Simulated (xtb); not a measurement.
**OsNHO3 (OsO3(NH)) at GFN2-xTB**

Aim: the energy change on altering one bond length of OsNHO3 (OsO3(NH)) at GFN2-xTB, from 2 runs. 

The results are computed with xtb 6.7.1.

2 further runs of the same task are left out: 2 set aside as unsound or not needed.

## 1. The molecule

The species is OsNHO3 (6 atoms), meant as a singlet with charge 0. SMILES: `[NH]=[Os](=[O])(=[O])=[O]`. The shape comes from GFN2-xTB, which is rough for such elements, and wasn't checked as a minimum.

Bond lengths: Os1–O2 1.633 Å, Os1–O3 1.634 Å, Os1–O4 1.633 Å, Os1–N5 1.688 Å, N5–H6 1.007 Å. Angles: O2–Os1–O3 111.1°, O2–Os1–O4 111.0°, O2–Os1–N5 107.9°, O3–Os1–O4 111.1°, O3–Os1–N5 107.7°, O4–Os1–N5 107.9°, Os1–N5–H6 178.3°.

## 2. Energy and forces at GFN2-xTB

File xcontrol:

```
$chrg 0
$spin 0
$end
```

File coord:

```
$coord angs
     0.2276800     0.3937600     0.1535000  Os
     0.1945000     0.3764100     1.7860000  O
     1.7630700     0.3471400    -0.4029400  O
    -0.5715300     1.6915000    -0.4336600  O
    -0.5602200    -0.9937400    -0.3958000  N
    -1.0535100    -1.8150700    -0.7070900  H
$end
```

Started as:

```sh
$ xtb coord --grad -I xcontrol --gfn 2 -P 1 | tee run.log
```

Log, shortened:

```text
* xtb version 6.7.1
[...]
          :  # basis functions                  27          :
[...]
          :  # electrons                        32          :
[...]
          :  Hamiltonian                  GFN2-xTB          :
[...]
          :  net charge                          0          :
          :  unpaired electrons                  0          :
[...]
   *** convergence criteria satisfied after 17 iterations ***
[...]
         ::                     SUMMARY                     ::
         :::::::::::::::::::::::::::::::::::::::::::::::::::::
         :: total energy             -18.763934706791 Eh    ::
         :: gradient norm              0.000942748818 Eh/a0 ::
         :: HOMO-LUMO gap              2.983058338080 eV    ::
         ::.................................................::
         :: SCC energy               -18.864528141988 Eh    ::
         :: -> isotropic ES            0.113626220783 Eh    ::
         :: -> anisotropic ES         -0.002649903646 Eh    ::
         :: -> anisotropic XC          0.000695430138 Eh    ::
         :: -> dispersion             -0.003680987829 Eh    ::
         :: repulsion energy           0.100593435197 Eh    ::
         :: add. restraining           0.000000000000 Eh    ::
         :: total charge               0.000000000000 e     ::
         :::::::::::::::::::::::::::::::::::::::::::::::::::::
[...]
        16        2.0000           -0.4783704             -13.0171 (HOMO)
        17                         -0.3687450             -10.0341 (LUMO)
[...]
     #   Z          covCN         q      C6AA      α(0)
     1  76 Os       3.290     1.062   258.471    33.047
     2   8 O        0.809    -0.343    20.589     6.082
     3   8 O        0.809    -0.343    20.594     6.083
     4   8 O        0.809    -0.343    20.596     6.083
     5   7 N        1.722    -0.309    28.758     7.933
     6   1 H        0.860     0.276     0.791     1.393
[...]
     #   Z sym  total        # sym  WBO       # sym  WBO       # sym  WBO
 ---------------------------------------------------------------------------
     1  76 Os   7.541 --     5 N    1.948     2 O    1.849     4 O    1.848
                             3 O    1.846
     2   8 O    2.506 --     1 Os   1.849     5 N    0.231     3 O    0.211
                             4 O    0.210
     3   8 O    2.505 --     1 Os   1.846     5 N    0.234     4 O    0.211
                             2 O    0.211
     4   8 O    2.505 --     1 Os   1.848     5 N    0.231     3 O    0.211
                             2 O    0.210
     5   7 N    3.505 --     1 Os   1.948     6 H    0.861     3 O    0.234
                             4 O    0.231     2 O    0.231
     6   1 H    0.924 --     5 N    0.861
 ---------------------------------------------------------------------------
[...]
molecular dipole:
                 x           y           z       tot (Debye)
 q only:       -0.663      -1.140      -0.443
   full:       -0.538      -0.910      -0.350       2.831
molecular quadrupole (traceless):
[...]
          | TOTAL ENERGY              -18.763934706791 Eh   |
          | GRADIENT NORM               0.000942748818 Eh/α |
          | HOMO-LUMO GAP               2.983058338080 eV   |
           -------------------------------------------------
[...]
```

Standard error:

```text
normal termination of xtb
```

Wall time 0.034 s (1 thread of AMD EPYC 9R14 (Zen 4), shared host).

## 3. The distorted shape

File geom.xyz:

```xyz
6
OsO3(NH)
Os     0.30167800     0.51696800     0.20019700
O      0.26849800     0.49961800     1.83269700
O      1.83706800     0.47034800    -0.35624300
O     -0.49753200     1.81470800    -0.38696300
N     -0.48622200    -0.87053200    -0.34910300
H     -1.05351000    -1.81507000    -0.70709000
```

Started as:

```sh
$ xtb geom.xyz --grad | tee run.log
```

Log, shortened:

```text
* xtb version 6.7.1
[...]
          :  # basis functions                  27          :
[...]
          :  # electrons                        32          :
[...]
          :  Hamiltonian                  GFN2-xTB          :
[...]
          :  net charge                          0          :
          :  unpaired electrons                  0          :
[...]
   *** convergence criteria satisfied after 17 iterations ***
[...]
         ::                     SUMMARY                     ::
         :::::::::::::::::::::::::::::::::::::::::::::::::::::
         :: total energy             -18.751771381188 Eh    ::
         :: gradient norm              0.097656745922 Eh/a0 ::
         :: HOMO-LUMO gap              2.967665116515 eV    ::
         ::.................................................::
         :: SCC energy               -18.838328590372 Eh    ::
         :: -> isotropic ES            0.114815274919 Eh    ::
         :: -> anisotropic ES         -0.002536950770 Eh    ::
         :: -> anisotropic XC          0.001515484562 Eh    ::
         :: -> dispersion             -0.003662558365 Eh    ::
         :: repulsion energy           0.086557209183 Eh    ::
         :: add. restraining           0.000000000000 Eh    ::
         :: total charge              -0.000000000000 e     ::
         :::::::::::::::::::::::::::::::::::::::::::::::::::::
[...]
        16        2.0000           -0.4754079             -12.9365 (HOMO)
        17                         -0.3663482              -9.9688 (LUMO)
[...]
     #   Z          covCN         q      C6AA      α(0)
     1  76 Os       3.290     1.051   259.324    33.101
     2   8 O        0.809    -0.343    20.592     6.083
     3   8 O        0.809    -0.343    20.601     6.084
     4   8 O        0.809    -0.343    20.600     6.084
     5   7 N        1.683    -0.294    28.294     7.859
     6   1 H        0.821     0.273     0.806     1.409
[...]
molecular dipole:
                 x           y           z       tot (Debye)
 q only:       -0.717      -1.232      -0.478
   full:       -0.577      -0.974      -0.375       3.031
molecular quadrupole (traceless):
[...]
          | TOTAL ENERGY              -18.751771381188 Eh   |
          | GRADIENT NORM               0.097656745922 Eh/α |
          | HOMO-LUMO GAP               2.967665116515 eV   |
           -------------------------------------------------
[...]
```

Standard error:

```text
normal termination of xtb
```

Wall time 0.039 s (1 thread of AMD EPYC 9R14 (Zen 4), shared host).

## 4. Summary of results

At GFN2-xTB:

```
                                                         quantity         value
                                        first shape: total energy  -18.76393 Eh
                                       first shape: dipole moment        2.83 D
                                         first shape: HOMO energy     -13.02 eV
                                         first shape: LUMO energy     -10.03 eV
                                       first shape: HOMO–LUMO gap       2.98 eV
                                   first shape: dispersion energy  -9.66 kJ/mol
                            first shape: largest force on an atom    0.034 eV/Å
                      first shape: mean polarisability (D4 model)    60.6 bohr³
                                    distorted shape: total energy  -18.75177 Eh
                                   distorted shape: dipole moment        3.03 D
                                     distorted shape: HOMO energy     -12.94 eV
                                     distorted shape: LUMO energy      -9.97 eV
                                   distorted shape: HOMO–LUMO gap       2.97 eV
                               distorted shape: dispersion energy  -9.62 kJ/mol
                        distorted shape: largest force on an atom    3.666 eV/Å
                  distorted shape: mean polarisability (D4 model)    60.6 bohr³
energy change with the N5–H6 bond stretched from 1.007 to 1.159 Å      0.331 eV
```

What this shows: With the N5–H6 bond stretched from 1.007 to 1.159 Å the energy rises by 0.33 eV (7.6 kcal/mol). Mulliken charges (distorted shape) run from -0.34 on O3 to +1.05 on Os1.
